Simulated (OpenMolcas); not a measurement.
# A workflow on CH2BF3O (SMILES OC(F)B(F)F)

Aim: the energy (HF/ANO-RCC-MB), then the energy (CASSCF(2,2)/ANO-RCC-VDZP), then an energy scan (CASPT2(2,2)/ANO-RCC-VDZP), then the energy along one coordinate (SC-NEVPT2(2,2)/ANO-RCC-VDZP), then an energy scan (MC-PDFT[tPBE](2,2)/ANO-RCC-VDZP) of CH2BF3O. 

The results are computed with OpenMolcas 26.06.

## Step 1: The system as given

CH2BF3O has 8 atoms, charge 0, and is taken as a singlet. As SMILES, `OC(F)B(F)F`. The shape is that of a PBE0-D4/def2-TZVP optimisation. This is one conformer, not always the lowest.

Bond lengths: O1–C2 1.380 Å, C2–F3 1.386 Å, C2–B4 1.595 Å, B4–F5 1.314 Å, B4–F6 1.309 Å, O1–H7 0.962 Å, C2–H8 1.100 Å. Angles: O1–C2–F3 110.6°, O1–C2–B4 107.3°, F3–C2–B4 110.4°, C2–B4–F5 119.4°, C2–B4–F6 122.0°, F5–B4–F6 118.6°, O1–C2–H8 111.6°, F3–C2–H8 105.5°, B4–C2–H8 111.5°, C2–O1–H7 109.7°.

## Step 2: A single-point energy at HF/ANO-RCC-MB (DKH2) (run 1)

Contents of geom.xyz:

```xyz
8

O     -0.197300    -1.323900     0.466200
C      0.446500    -0.164100     0.086400
F      1.166700     0.362800     1.146700
B     -0.673500     0.866000    -0.392200
F     -1.258000     0.689100    -1.556000
F     -1.023000     1.898300     0.333000
H      0.445400    -2.033100     0.566400
H      1.185400    -0.352200    -0.706200
```

Contents of step1.input:

```
&gateway
 coord=geom.xyz
 basis=ANO-RCC-MB
 group=NoSym

&seward

&scf
 prorbitals=0

&localisation
 occupied
 freeze
 pipek-mezey

&localisation
 fileorb=$Project.LocOrb
 virtual
 pipek-mezey
```

On the command line:

```console
$ export MOLCAS_MEM=1860
$ pymolcas step1.input > step1.log
```

Standard output:

```text
--- Start Module: gateway ---
[...]
--- Stop Module: gateway /rc=_RC_ALL_IS_WELL_ ---
[...]
      Basis functions           32
[...]
       Convergence after   9 Iterations
[...]
::    Total SCF energy                               -437.0693225339
[...]
      Total spin, S                                     0.0000000000
[...]
      Total electronic charge=   48.000000
      Total            charge=   -0.000000
[...]
      Dipole Moment (debye):
      Origin of the operator (angstrom)=   -0.2524    0.4085    0.0264
                   X=  1.7574E+00               Y= -1.7065E+00               Z= -1.3537E+00           Total=  2.7988E+00
      Quadrupole Moment (debye*angstrom):
[...]
--- Start Module: localisation ---
[...]
--- Stop Module: localisation /rc=_RC_ALL_IS_WELL_ ---
--- Start Module: localisation ---
[...]
--- Stop Module: localisation /rc=_RC_ALL_IS_WELL_ ---
[...]
```

Wall time 3.3 s (1 thread of Arm Neoverse V2, shared host); peak memory 0.38 GiB.

## Step 3: A single-point energy at CASSCF(2,2)/ANO-RCC-VDZP (DKH2, RICD fitting) (run 2)

geom.xyz is that of step 2.

Contents of step2.inp:

```
* CH2BF3O CASSCF

&gateway
 coord=geom.xyz
 basis=ANO-RCC-MB
 group=NoSym

&seward

&rasscf
 fileorb=$CurrDir/step1.LocOrb
 alter=2
 1 18 24
 1 25 31
 spin=1
 nactel=2 0 0
 inactive=23
 ras2=2
 orblisting=Nothing
>>> COPY $Project.RunFile RUNFIL1
>>> COPY $Project.RasOrb INPORB

&gateway
 coord=geom.xyz
 basis=ANO-RCC-VDZP
 group=NoSym
 ricd

&seward
>>> COPY $Project.RunFile RUNFIL2

&expbas

&rasscf
 fileorb=$Project.ExpOrb
 spin=1
 nactel=2 0 0
 inactive=23
 ras2=2
 orblisting=Nothing
```

On the command line:

```console
$ export MOLCAS_MEM=1860
$ pymolcas step2.inp > step2.log
```

Standard output:

```text
--- Start Module: gateway ---
[...]
--- Stop Module: gateway /rc=_RC_ALL_IS_WELL_ ---
[...]
      Basis functions           32
[...]
      Number of active orbitals                  2
[...]
      Spin quantum number                      0.0
[...]
      Active orbitals                            2
[...]
      Number of CSFs                             3
[...]
      Number of root(s) required                 1
[...]
      Convergence after 12 iterations
[...]
      printout of CI-coefficients larger than  0.05 for root  1
      energy=    -437.086682
      conf/sym  11     Coeff  Weight
             1  20   0.99497 0.98997
             3  02  -0.10015 0.01003
      Natural orbitals and occupation numbers for root  1
      sym 1:   1.979940   0.020060
      ************************************************************************************************************************
      *                                                    Final results                                                     *
[...]
::    RASSCF root number  1 Total energy:   -437.08668193
[...]
      Basis functions           94
[...]
--- Start Module: expbas ---
[...]
--- Stop Module: expbas /rc=_RC_ALL_IS_WELL_ ---
--- Start Module: rasscf ---
[...]
      Convergence after 16 iterations
[...]
      Natural orbitals and occupation numbers for root  1
      sym 1:   1.980547   0.019453
      ************************************************************************************************************************
      *                                                    Final results                                                     *
[...]
::    RASSCF root number  1 Total energy:   -437.53990330
[...]
      Total electronic charge=   48.000000
      Total            charge=   -0.000000
[...]
      Dipole Moment (debye):
      Origin of the operator (angstrom)=   -0.2524    0.4085    0.0264
                   X=  1.4865E+00               Y= -1.8869E+00               Z= -1.3628E+00           Total=  2.7617E+00
      Quadrupole Moment (debye*angstrom):
[...]
--- Stop Module: rasscf /rc=_RC_ALL_IS_WELL_ ---
[...]
```

It took 11 s on 1 thread of Arm Neoverse V2, shared host; peak memory 0.38 GiB.

## Step 4: An energy scan at CASPT2(2,2)/ANO-RCC-VDZP (DKH2, RICD fitting, ipea shift 0.25 Eh, pt2 variant SS) (run 3)

Contents of step3.input:

```
* CH2BF3O CASPT2
>>> COPY $CurrDir/step2.RasOrb $Project.RasOrb
>>> ForEach K in (1, 2, 3, 4, 5, 6, 7, 8, 9)
&GATEWAY
Coord = $CurrDir/point$K.xyz
Basis = ANO-RCC-VDZP
Group = NoSym
RICD
&SEWARD
&RASSCF
FileOrb = $Project.RasOrb
Spin = 1
Nactel = 2 0 0
Inactive = 23
Ras2 = 2
OrbListing = Nothing
&CASPT2
Imaginary = 0.2
Frozen = 6
>>> EndDo
```

On the command line:

```console
$ export MOLCAS_MEM=1860
$ pymolcas step3.input > step3.log
```

Standard output:

```text
[...]
      Basis functions           94
[...]
      Number of active orbitals                  2
[...]
      Spin quantum number                      0.0
[...]
      Active orbitals                            2
[...]
      Number of CSFs                             3
[...]
      Number of root(s) required                 1
[...]
      Convergence after 15 iterations
[...]
      Natural orbitals and occupation numbers for root  1
      sym 1:   1.988972   0.011028
      ************************************************************************************************************************
      *                                                    Final results                                                     *
[...]
::    RASSCF root number  1 Total energy:   -437.51918475
[...]
::    CASPT2 Root  1     Total energy:   -438.47257826
[...]
      Convergence after 14 iterations
[...]
      Natural orbitals and occupation numbers for root  1
      sym 1:   1.980533   0.019467
      ************************************************************************************************************************
      *                                                    Final results                                                     *
[...]
      Convergence after 13 iterations
[...]
      Natural orbitals and occupation numbers for root  1
      sym 1:   1.615816   0.384184
      ************************************************************************************************************************
      *                                                    Final results                                                     *
[...]
      Convergence after 20 iterations
[...]
      Natural orbitals and occupation numbers for root  1
      sym 1:   1.353459   0.646541
      ************************************************************************************************************************
      *                                                    Final results                                                     *
[...]
      Convergence after 20 iterations
[...]
      Natural orbitals and occupation numbers for root  1
      sym 1:   1.148608   0.851392
      ************************************************************************************************************************
      *                                                    Final results                                                     *
[...]
::    RASSCF root number  1 Total energy:   -437.40569527
[...]
::    CASPT2 Root  1     Total energy:   -438.33161672
[...]
      Convergence after 31 iterations
[...]
::    RASSCF root number  1 Total energy:   -437.40442896
[...]
::    CASPT2 Root  1     Total energy:   -438.32832101
[...]
```

Run time: 80 s. Hardware: 1 thread of Arm Neoverse V2, shared host; peak memory 0.085 GiB.

The scan, from its lowest point:

```csv
C2–O1 (Å),energy (kJ/mol)
1.242,53.2
1.380,0.0
1.518,23.3
1.725,108.5
2.001,229.5
2.346,336.9
2.760,398.1
3.312,423.3
4.139,432.0
```

## Step 5: The energy along one coordinate at SC-NEVPT2(2,2)/ANO-RCC-VDZP (DKH2, RICD fitting, pt2 variant SC-NEVPT2) (run 4)

Contents of step4.inp:

```
* CH2BF3O NEVPT2
>>> COPY $CurrDir/step2.RasOrb $Project.RasOrb
>>> ForEach K in (1, 2, 3, 4, 5, 6, 7, 8, 9)

&GATEWAY
 COORD = $CurrDir/point$K.xyz
 BASIS = ANO-RCC-VDZP
 GROUP = NoSym
 RICD

&SEWARD

&RASSCF
 FILEORB = $Project.RasOrb
 SPIN = 1
 NACTEL = 2 0 0
 INACTIVE = 23
 RAS2 = 2
 ORBLISTING = Nothing

&CASPT2
 SC-NEVPT2
 FROZEN = 6
>>> EndDo
```

On the command line:

```console
$ export MOLCAS_MEM=1860
$ pymolcas step4.inp > step4.log
```

Standard output:

```text
[...]
      Basis functions           94
[...]
      Number of active orbitals                  2
[...]
      Spin quantum number                      0.0
[...]
      Active orbitals                            2
[...]
      Number of CSFs                             3
[...]
      Number of root(s) required                 1
[...]
      Convergence after 15 iterations
[...]
      printout of CI-coefficients larger than  0.05 for root  1
      energy=    -437.519185
      conf/sym  11     Coeff  Weight
             1  20   0.99724 0.99449
             3  02  -0.07426 0.00551
      Natural orbitals and occupation numbers for root  1
      sym 1:   1.988972   0.011028
      ************************************************************************************************************************
      *                                                    Final results                                                     *
[...]
::    RASSCF root number  1 Total energy:   -437.51918475
[...]
      E2 (Variational):          -0.9484114531
[...]
::    SC-NEVPT2 Root  1     Total energy:   -438.46750712
[...]
      Convergence after 14 iterations
[...]
      Natural orbitals and occupation numbers for root  1
      sym 1:   1.980533   0.019467
      ************************************************************************************************************************
      *                                                    Final results                                                     *
[...]
      Convergence after 13 iterations
[...]
      Natural orbitals and occupation numbers for root  1
      sym 1:   1.615816   0.384184
      ************************************************************************************************************************
      *                                                    Final results                                                     *
[...]
      Convergence after 20 iterations
[...]
      Natural orbitals and occupation numbers for root  1
      sym 1:   1.353459   0.646541
      ************************************************************************************************************************
      *                                                    Final results                                                     *
[...]
      Convergence after 20 iterations
[...]
::    RASSCF root number  1 Total energy:   -437.40569527
[...]
::    SC-NEVPT2 Root  1     Total energy:   -438.32532961
[...]
      Convergence after 31 iterations
[...]
::    RASSCF root number  1 Total energy:   -437.40442896
[...]
      E2 (Variational):          -0.9180612927
[...]
      Reference weight:           0.80541
[...]
::    SC-NEVPT2 Root  1     Total energy:   -438.32249025
[...]
```

Wall time 74 s (1 thread of Arm Neoverse V2, shared host); peak memory 0.085 GiB.

The scan, from its lowest point:

```csv
C2–O1 (Å),energy (kJ/mol)
1.242,58.4
1.380,0.0
1.518,18.8
1.725,101.6
2.001,228.0
2.346,343.9
2.760,407.1
3.312,431.6
4.139,439.1
```

## Step 6: An energy scan at MC-PDFT[tPBE](2,2)/ANO-RCC-VDZP (DKH2, RICD fitting) (run 5)

Contents of step5.inp:

```
>>> COPY $CurrDir/step2.RasOrb $Project.RasOrb
>>> ForEach K in (1, 2, 3, 4, 5, 6, 7, 8, 9)

&GATEWAY
  COORD=$CurrDir/point$K.xyz
  BASIS=ANO-RCC-VDZP
  GROUP=NoSym
  RICD

&SEWARD

&RASSCF
  FILEORB=$Project.RasOrb
  SPIN=1
  NACTEL=2 0 0
  INACTIVE=23
  RAS2=2
  ORBLISTING=Nothing

&MCPDFT
  KSDFT=T:PBE
>>> EndDo
```

On the command line:

```console
$ export MOLCAS_MEM=1860
$ pymolcas step5.inp > step5.log
```

Standard output:

```text
--- Start Module: gateway ---
[...]
      Basis functions           94
[...]
      Number of active orbitals                  2
[...]
      Spin quantum number                      0.0
[...]
      Active orbitals                            2
[...]
      Number of CSFs                             3
[...]
      Number of root(s) required                 1
[...]
      Convergence after 15 iterations
[...]
      printout of CI-coefficients larger than  0.05 for root  1
      energy=    -437.519185
      conf/sym  11     Coeff  Weight
             1  20   0.99724 0.99449
             3  02  -0.07426 0.00551
      Natural orbitals and occupation numbers for root  1
      sym 1:   1.988972   0.011028
      ************************************************************************************************************************
      *                                                    Final results                                                     *
[...]
::    RASSCF root number  1 Total energy:   -437.51918475
[...]
::    MCPDFT root number  1 Total energy:   -439.03816294
[...]
      Convergence after 14 iterations
[...]
      Natural orbitals and occupation numbers for root  1
      sym 1:   1.980533   0.019467
      ************************************************************************************************************************
      *                                                    Final results                                                     *
[...]
      Convergence after 13 iterations
[...]
      Natural orbitals and occupation numbers for root  1
      sym 1:   1.615816   0.384184
      ************************************************************************************************************************
      *                                                    Final results                                                     *
[...]
      Convergence after 20 iterations
[...]
      Natural orbitals and occupation numbers for root  1
      sym 1:   1.353459   0.646541
      ************************************************************************************************************************
      *                                                    Final results                                                     *
[...]
      Convergence after 20 iterations
[...]
::    RASSCF root number  1 Total energy:   -437.40569527
[...]
::    MCPDFT root number  1 Total energy:   -438.88361115
[...]
      Convergence after 31 iterations
[...]
::    RASSCF root number  1 Total energy:   -437.40442896
[...]
      Total electronic charge=   48.000000
      Total            charge=   -0.000000
[...]
::    MCPDFT root number  1 Total energy:   -438.88153459
[...]
```

Run time: 79 s. Hardware: 1 thread of Arm Neoverse V2, shared host; peak memory 0.085 GiB.

The scan, from its lowest point:

```csv
C2–O1 (Å),energy (kJ/mol)
1.242,51.2
1.380,0.0
1.518,23.8
1.725,110.5
2.001,238.7
2.346,361.3
2.760,431.7
3.312,457.0
4.139,462.5
```

## Step 7: What came out

| quantity | value |
| --- | --- |
| run 1, HF/ANO-RCC-MB: total energy | -437.06932 Eh |
| run 1, HF/ANO-RCC-MB: dipole moment | 2.80 D |
| run 1, HF/ANO-RCC-MB: HOMO energy | -14.58 eV |
| run 1, HF/ANO-RCC-MB: LUMO energy | 2.33 eV |
| run 1, HF/ANO-RCC-MB: HOMO–LUMO gap | 16.91 eV |
| run 2, CASSCF(2,2)/ANO-RCC-VDZP: total energy | -437.53990 Eh |
| run 2, CASSCF(2,2)/ANO-RCC-VDZP: dipole moment (CASSCF density) | 2.76 D |
| run 3, CASPT2(2,2)/ANO-RCC-VDZP: lowest energy of the scan | -438.49286 Eh |
| run 4, SC-NEVPT2(2,2)/ANO-RCC-VDZP: lowest energy of the scan | -438.48973 Eh |
| run 5, MC-PDFT[tPBE](2,2)/ANO-RCC-VDZP: lowest energy of the scan | -439.05768 Eh |
